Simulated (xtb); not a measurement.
**InCNSCl2 (InCl2(NCS)) at GFN2-xTB**

Aim: a geometry optimisation of InCNSCl2 (InCl2(NCS)). 

Program for the calculation: xtb 6.7.1.

3 further runs of the same task are left out: 3 set aside as unsound or not needed.

## 1. The molecule

InCNSCl2 has 6 atoms, charge 0, and is taken as a singlet. As SMILES, `S=C=[N][In]([Cl])[Cl]`. All atoms were displaced at random from a relaxed shape. The run starts from this shape.

Bond lengths: In1–Cl2 2.242 Å, In1–Cl3 2.225 Å, In1–N4 2.113 Å, N4–C5 1.188 Å, C5–S6 1.624 Å. Angles: Cl2–In1–Cl3 131.8°, Cl2–In1–N4 114.7°, Cl3–In1–N4 113.4°, In1–N4–C5 139.9°, N4–C5–S6 172.7°.

## 2. A geometry optimisation at GFN2-xTB

mol.coord reads:

```
$coord
      0.916725040317      2.384135170612      0.228959217260  in
      5.037613005766      1.463252732820      0.571509871871  cl
     -1.162616203654      6.035936420145      0.373882313757  cl
     -1.468714041320     -0.783801704711     -0.239012560243  n
     -1.351551021594     -3.023939744626     -0.324843920823  c
     -1.579962218277     -6.083047292432     -0.402417178239  s
$end
```

Run with:

```
xtb mol.coord -o normal -u 0 --gfn 2 --parallel 1 > mol.out
```

The program printed:

```text
* xtb version 6.7.1
   ID    Z sym.   atoms
    1   49 in     1
    2   17 cl     2, 3
    3    7 n      4
    4    6 c      5
    5   16 s      6

           -------------------------------------------------
          |                Calculation Setup                |
           -------------------------------------------------

          program call               : xtb mol.coord -o normal -u 0 --gfn 2 --parallel 1
          coordinate file            : mol.coord
          omp threads                :                     1

           -------------------------------------------------
          |                 G F N 2 - x T B                 |
           -------------------------------------------------

      * Hamiltonian:
        H0-scaling (s, p, d)           1.850000    2.230000    2.230000
        zeta-weighting                 0.500000
      * Dispersion:
        s8                             2.700000
        a1                             0.520000
        a2                             5.000000
        s9                             5.000000
      * Repulsion:
        kExp                           1.500000    1.000000
        rExp                           1.000000
      * Coulomb:
        alpha                          2.000000
        third order                    shell-resolved
        anisotropic                    true
        a3                             3.000000
        a5                             4.000000
        cn-shift                       1.200000
        cn-exp                         4.000000
        max-rad                        5.000000

          ...................................................
          :                      SETUP                      :
          :.................................................:
          :  # basis functions                  48          :
          :  # atomic orbitals                  44          :
          :  # shells                           16          :
          :  # electrons                        32          :
          :  max. iterations                   250          :
          :  Hamiltonian                  GFN2-xTB          :
          :  restarted?                      false          :
          :  GBSA solvation                  false          :
          :  PC potential                    false          :
          :  electronic temp.          300.0000000     K    :
          :  accuracy                    1.0000000          :
          :  -> integral cutoff          0.2500000E+02      :
          :  -> integral neglect         0.1000000E-07      :
          :  -> SCF convergence          0.1000000E-05 Eh   :
          :  -> wf. convergence          0.1000000E-03 e    :
          :  Broyden damping             0.4000000          :
          :  net charge                          0          :
          :  unpaired electrons                  0          :
          ...................................................

 iter      E             dE          RMSdq      gap      omega  full diag
   1    -18.7434101 -0.187434E+02  0.224E+01    1.17       0.0  T
   2    -18.7884980 -0.450879E-01  0.129E+01    1.44       1.0  T
   3    -18.7322656  0.562325E-01  0.889E+00    1.67       1.0  T
[... 11 lines of this table left out ...]
  15    -18.8295307 -0.108287E-08  0.547E-04    1.38      74.6  T

   *** convergence criteria satisfied after 15 iterations ***

         #    Occupation            Energy/Eh            Energy/eV
      -------------------------------------------------------------
         1        2.0000           -1.0845153             -29.5112
       ...           ...                  ...                  ...
        10        2.0000           -0.4841133             -13.1734
        11        2.0000           -0.4757257             -12.9452
        12        2.0000           -0.4748497             -12.9213
[... 8 lines of this table left out ...]
        21                         -0.1582939              -4.3074
       ...                                ...                  ...
        44                          1.0529998              28.6536
      -------------------------------------------------------------
                  HL-Gap            0.0508647 Eh            1.3841 eV
             Fermi-level           -0.3738650 Eh          -10.1734 eV

 SCC (total)                   0 d,  0 h,  0 min,  0.015 sec
 SCC setup                      ...        0 min,  0.000 sec (  0.817%)
 Dispersion                     ...        0 min,  0.000 sec (  0.258%)
 classical contributions        ...        0 min,  0.000 sec (  0.104%)
 integral evaluation            ...        0 min,  0.002 sec ( 13.762%)
 iterations                     ...        0 min,  0.009 sec ( 60.051%)
 molecular gradient             ...        0 min,  0.004 sec ( 24.050%)
 printout                       ...        0 min,  0.000 sec (  0.869%)

[... 3 lines left out ...]
         :: total energy             -18.715313029086 Eh    ::
[... 39 lines left out ...]
          :   energy convergence         0.5000000E-05 Eh   :
          :   grad. convergence          0.1000000E-02 Eh/α :
[... 26 lines left out ...]
 * total energy  :   -18.7153130 Eh     change       -0.5133352E-09 Eh
[... 16 lines left out ...]
 * total energy  :   -18.7195913 Eh     change       -0.4278252E-02 Eh
[... 16 lines left out ...]
 * total energy  :   -18.7197455 Eh     change       -0.1542618E-03 Eh
[... 16 lines left out ...]
 * total energy  :   -18.7202645 Eh     change       -0.5189968E-03 Eh
[... 16 lines left out ...]
 * total energy  :   -18.7206037 Eh     change       -0.3391946E-03 Eh
[... 16 lines left out ...]
 * total energy  :   -18.7206390 Eh     change       -0.3524223E-04 Eh
[... 18 lines left out ...]
 * total energy  :   -18.7206440 Eh     change       -0.5049944E-05 Eh
[... 18 lines left out ...]
 * total energy  :   -18.7206489 Eh     change       -0.4918868E-05 Eh
[... 18 lines left out ...]
 * total energy  :   -18.7206539 Eh     change       -0.4995235E-05 Eh
[... 17 lines left out ...]
 * total energy  :   -18.7206549 Eh     change       -0.9669189E-06 Eh
[... 4 lines left out ...]
   *** GEOMETRY OPTIMIZATION CONVERGED AFTER 10 ITERATIONS ***
[... 2 lines left out ...]
 total energy gain   :        -0.0053419 Eh       -3.3521 kcal/mol
[... 15 lines left out ...]
 final structure:
[... 28 lines left out ...]
          |                Final Singlepoint                |
[... 18 lines left out ...]
          :  -> SCF convergence          0.1000000E-05 Eh   :
          :  -> wf. convergence          0.1000000E-03 e    :
[... 10 lines left out ...]
   *** convergence criteria satisfied after 3 iterations ***
[... 16 lines left out ...]
 SCC (total)                   0 d,  0 h,  0 min,  0.010 sec
 SCC setup                      ...        0 min,  0.000 sec (  1.070%)
 Dispersion                     ...        0 min,  0.000 sec (  0.354%)
 classical contributions        ...        0 min,  0.000 sec (  0.103%)
 integral evaluation            ...        0 min,  0.003 sec ( 32.613%)
 iterations                     ...        0 min,  0.003 sec ( 27.481%)
 molecular gradient             ...        0 min,  0.004 sec ( 36.685%)
 printout                       ...        0 min,  0.000 sec (  1.490%)

         :::::::::::::::::::::::::::::::::::::::::::::::::::::
         ::                     SUMMARY                     ::
         :::::::::::::::::::::::::::::::::::::::::::::::::::::
         :: total energy             -18.720654908196 Eh    ::
         :: gradient norm              0.000257246099 Eh/a0 ::
         :: HOMO-LUMO gap              1.624610035841 eV    ::
         ::.................................................::
         :: SCC energy               -18.842947445224 Eh    ::
         :: -> isotropic ES            0.022929352633 Eh    ::
         :: -> anisotropic ES          0.003310048275 Eh    ::
         :: -> anisotropic XC          0.005244280055 Eh    ::
         :: -> dispersion             -0.005983678491 Eh    ::
         :: repulsion energy           0.122292537028 Eh    ::
         :: add. restraining           0.000000000000 Eh    ::
         :: total charge              -0.000000000000 e     ::
         :::::::::::::::::::::::::::::::::::::::::::::::::::::

           -------------------------------------------------
          |                Property Printout                |
           -------------------------------------------------

    * Orbital Energies and Occupations

         #    Occupation            Energy/Eh            Energy/eV
      -------------------------------------------------------------
         1        2.0000           -1.0788185             -29.3561
       ...           ...                  ...                  ...
         4        2.0000           -0.6758560             -18.3910
         5        2.0000           -0.6142683             -16.7151
         6        2.0000           -0.5513197             -15.0022
[... 20 lines of this table left out ...]
        27                         -0.0119540              -0.3253
       ...                                ...                  ...
        44                          1.1729343              31.9172
      -------------------------------------------------------------
                  HL-Gap            0.0597033 Eh            1.6246 eV
             Fermi-level           -0.3803189 Eh          -10.3490 eV

     #   Z          covCN         q      C6AA      α(0)
     1  49 in       2.446     0.262   279.345    32.190
     2  17 cl       0.787    -0.057   100.795    15.358
     3  17 cl       0.788    -0.047   100.506    15.336
     4   7 n        1.728    -0.198    26.048     7.551
     5   6 c        1.959     0.173    26.917     8.378
     6  16 s        0.995    -0.133   144.706    20.346

 Mol. C6AA /au·bohr⁶  :       3465.882720
 Mol. C8AA /au·bohr⁸  :     218081.462473
 Mol. α(0) /au        :         99.158899

Wiberg/Mayer (AO) data.
largest (>0.10) Wiberg bond orders for each atom

 ---------------------------------------------------------------------------
     #   Z sym  total        # sym  WBO       # sym  WBO       # sym  WBO
 ---------------------------------------------------------------------------
     1  49 in   3.089 --     3 cl   1.101     2 cl   1.085     4 n    0.754
     2  17 cl   1.418 --     1 in   1.085     3 cl   0.200     4 n    0.122
     3  17 cl   1.437 --     1 in   1.101     2 cl   0.200     4 n    0.130
     4   7 n    3.427 --     5 c    2.070     1 in   0.754     6 s    0.351
                             3 cl   0.130     2 cl   0.122
     5   6 c    3.955 --     4 n    2.070     6 s    1.800
     6  16 s    2.234 --     5 c    1.800     4 n    0.351
 ---------------------------------------------------------------------------

Topologies differ in total number of bonds
Writing topology from bond orders to xtbtopo.mol

molecular dipole:
                 x           y           z       tot (Debye)
 q only:        0.254       0.640       0.067
   full:        0.387       0.607       0.077       1.840
molecular quadrupole (traceless):
                xx          xy          yy          xz          yz          zz
 q only:        0.125      -0.506      -2.924      -0.259      -0.411       2.799
  q+dip:        0.851      -1.195      -3.129      -0.201      -0.450       2.278
   full:       -1.001      -0.364      -5.273      -0.649      -0.818       6.273

           -------------------------------------------------
          |                Geometry Summary                 |
           -------------------------------------------------

      molecular mass/u    :      243.8061883
   center of mass at/Å    :        0.3314017       0.6231349       0.0874127
  moments of inertia/u·Å² :        0.2785828E+03   0.8475125E+03   0.1126091E+04
rotational constants/cm⁻¹ :        0.6051212E-01   0.1989072E-01   0.1497004E-01

 * 5 selected distances

     #   Z          #   Z                                           value/Å
     1  49 in       2  17 cl                                      2.2969640 (max)
     1  49 in       3  17 cl                                      2.2787584
     1  49 in       4   7 n                                       2.0722495
     4   7 n        5   6 c                                       1.1987170 (min)
     5   6 c        6  16 s                                       1.5565300

 * 4 distinct bonds (by element types)

   Z      Z             #   av. dist./Å        max./Å        min./Å
   6 C    7 N           1     1.1987170     1.1987170     1.1987170
   6 C   16 S           1     1.5565300     1.5565300     1.5565300
   7 N   49 In          1     2.0722495     2.0722495     2.0722495
  17 Cl  49 In          2     2.2878612     2.2969640     2.2787584

optimized geometry written to: xtbopt.coord

           -------------------------------------------------
          | TOTAL ENERGY              -18.720654908196 Eh   |
          | GRADIENT NORM               0.000257246099 Eh/α |
          | HOMO-LUMO GAP               1.624610035841 eV   |
           -------------------------------------------------

------------------------------------------------------------------------
------------------------------------------------------------------------
 total:
 * wall-time:     0 d,  0 h,  0 min,  0.149 sec
 *  cpu-time:     0 d,  0 h,  0 min,  0.148 sec
 * ratio c/w:     0.995 speedup
 SCF:
 * wall-time:     0 d,  0 h,  0 min,  0.015 sec
 *  cpu-time:     0 d,  0 h,  0 min,  0.015 sec
 * ratio c/w:     0.989 speedup
 ANC optimizer:
 * wall-time:     0 d,  0 h,  0 min,  0.119 sec
 *  cpu-time:     0 d,  0 h,  0 min,  0.119 sec
 * ratio c/w:     0.996 speedup
```

Standard error:

```text
normal termination of xtb
```

It took 0.19 s on 1 thread of Intel Xeon at 2.50GHz (Skylake/Cascade Lake), shared host.

Steps, from the record of the run:

| step | energy from the first frame kept (eV) |
| --- | --- |
| 0 | 0.0000 |
| 1 | -0.1164 |
| 2 | -0.1206 |
| 3 | -0.1347 |
| 4 | -0.1440 |
| 5 | -0.1449 |
| 6 | -0.1451 |
| 7 | -0.1452 |
| 8 | -0.1453 |
| 9 | -0.1454 |

After the run. Bond lengths: In1–Cl2 2.297 Å, In1–Cl3 2.279 Å, In1–N4 2.072 Å, N4–C5 1.199 Å, C5–S6 1.557 Å. Angles: Cl2–In1–Cl3 126.4°, Cl2–In1–N4 119.1°, Cl3–In1–N4 114.6°, In1–N4–C5 137.1°, N4–C5–S6 173.2°.

## 3. Summary of results

At GFN2-xTB:

| quantity | value |
| --- | --- |
| total energy at the end | -18.72065 Eh |
| dipole moment | 1.84 D |
| HOMO energy | -11.16 eV |
| LUMO energy | -9.54 eV |
| HOMO–LUMO gap | 1.62 eV |
| dispersion energy | -15.71 kJ/mol |
| mean polarisability (D4 model) | 99.2 bohr³ |

At the final geometry: Bond lengths: In1–Cl2 2.297 Å, In1–Cl3 2.279 Å, In1–N4 2.072 Å, N4–C5 1.199 Å, C5–S6 1.557 Å. Angles: Cl2–In1–Cl3 126.4°, Cl2–In1–N4 119.1°, Cl3–In1–N4 114.6°, In1–N4–C5 137.1°, N4–C5–S6 173.2°. The optimisation took 10 steps and changed the energy by -0.145 eV. Mulliken charges run from -0.20 on N4 to +0.26 on In1.
